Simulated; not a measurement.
Consider vertical energies of changing the electron count of C2H7BOSi, SMILES [SiH3]C1BCO1 (unnamed code through its Python package).

`ip_c2h7bosi.py`
```python
from dataclasses import dataclass

import dft as az
from ase import Atoms


@dataclass(frozen=True)
class Options:
    basis: str = "def2-TZVP"
    xc: str = "pbe"
    dispersion: str = "d3bj"


opts = Options()


def single_point(molecule, charge=0, unpaired=0):
    calc = molecule.calculation().basis(gaussian=opts.basis).functional(opts.xc, dispersion=opts.dispersion)
    if charge:
        calc = calc.charge(charge)
    if unpaired:
        calc = calc.spin("collinear", total=unpaired)
    return calc.run(threads=1).report["free_energy_ev"]


def main() -> None:
    atoms = Atoms(["Si", "C", "B", "C", "O", "H", "H", "H", "H", "H", "H", "H"], positions=[
        (-1.4926, 0.8079, -0.1837),
        (-0.0353, -0.1461, -0.686),
        (0.333, -1.2105, 0.4076),
        (1.708, -0.2417, 0.4302),
        (1.1397, 0.5994, -0.5668),
        (-1.7474, 1.9504, -1.1708),
        (-2.6944, -0.0218, -0.1746),
        (-1.2998, 1.448, 1.135),
        (-0.1119, -0.5703, -1.6582),
        (-0.0469, -2.1861, 0.9653),
        (1.7468, 0.274, 1.4262),
        (2.5777, -0.7583, 0.11),
    ])
    system = az.Crystal.molecule_from_ase(atoms)

    parent = single_point(system, 0, 0)
    cation = single_point(system, 1, 1)
    print(f"E(N)   = {parent:.5f} eV")
    print(f"E(N-1) = {cation:.5f} eV  (1 unpaired)")
    print(f"vertical ionisation energy {cation - parent:.3f} eV")


if __name__ == "__main__":
    main()
```

What does it cost to change the electron count at this fixed geometry?

At this unrelaxed geometry removing an electron costs 9.13 eV.

The run itself:

```console
$ python ip_c2h7bosi.py
E(N)   = -12778.45364 eV
E(N-1) = -12769.32841 eV  (1 unpaired)
vertical ionisation energy 9.125 eV
```

Reading the output:
- Total energies depend on the basis set; only differences at equal settings carry meaning.
- The geometry is a force-field or estimated start, not a minimum of this method, and the basis set is short of its limit. All parts are taken at fixed geometry, without zero-point energy. At an unrelaxed start these energies can be a whole eV from those at the minimum, and a small affinity can change sign.
- The whole script took 48 s on 1 thread of Arm Neoverse V1 (shared host), peak memory 0.67 GiB.
